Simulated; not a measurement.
# Ti2Ga3: the cost of one run

Computed with an electronic-structure code (DFT PBE, scalar-relativistic, plane waves, PAW, unless a step's input says otherwise).

1 further run of the same task is left out (it didn't finish).

### 1 The structure to begin with

It takes space group P6/mmm (No. 191, hexagonal). The conventional cell has a = 4.053 Å, b = 4.053 Å, c = 6.713 Å, α = 90.00°, β = 90.00°, γ = 120.00°. Around Ti (site symmetry 6mm) lie 1 Ti at 2.08 Å and 1 Ga at 2.32 Å. Ga (site symmetry 6/mmm) is surrounded by 2 Ti at 2.32 Å and 6 Ga at 2.34 Å. Around Ga (site symmetry -6m2) lie 6 Ga at 2.34 Å.

As a file:

```cif
data_structure
_symmetry_space_group_name_H-M 'P6/mmm'
_symmetry_Int_Tables_number 191
_cell_length_a 4.0532
_cell_length_b 4.0532
_cell_length_c 6.7135
_cell_angle_alpha 90.000
_cell_angle_beta 90.000
_cell_angle_gamma 120.000
_cell_volume 95.52
loop_
_atom_site_label
_atom_site_type_symbol
_atom_site_symmetry_multiplicity
_atom_site_Wyckoff_symbol
_atom_site_fract_x
_atom_site_fract_y
_atom_site_fract_z
_atom_site_occupancy
Ti1 Ti 2 e 0.00000 0.00000 0.34500 1
Ga1 Ga 1 a 0.00000 0.00000 0.00000 1
Ga2 Ga 2 c 0.33333 0.66667 0.00000 1
```

A structure generator made this guess: random cell by space group and Wyckoff sites (P6/mmm, No. 191). The dimensions are guesses.

### 2 Probe: one point on a coarse mesh

input.yaml reads:

```yaml
crystal:
  lattice:
    - [4.05319416, 0.0, 0.0]
    - [-2.02659708, 3.51016911, 0.0]
    - [0.0, 0.0, 6.71347794]
  atoms:
    - { symbol: Ti, position: [0.0, 0.0, 0.34499797] }
    - { symbol: Ti, position: [0.0, 0.0, 0.65500203] }
    - { symbol: Ga, position: [0.0, 0.0, 0.0] }
    - { symbol: Ga, position: [0.33333333, 0.66666667, 0.0] }
    - { symbol: Ga, position: [0.66666667, 0.33333333, 0.0] }
basis:
  ecutwfc: 420
kpoints:
  mp_grid: { grid: [6, 6, 4] }
hamiltonian:
  xc: pbe
scf:
  occupations: { method: gaussian, width: 0.1 }
  lower_state_search: "off"
output:
  forces: true
  stress: true
  eigenvalues: true
```

The run is started by

```
$ dft run input.yaml --threads 1 --pin off --max-ram 2560MiB --backend cpu --events-out ev --progress --plain --runs-dir out
```

**Question.** How long does this run take on 1 thread of Intel Xeon 6975P-C (Granite Rapids), shared host, and how much memory does it need?

About 2.7 s, with a peak of 0.45 GiB.
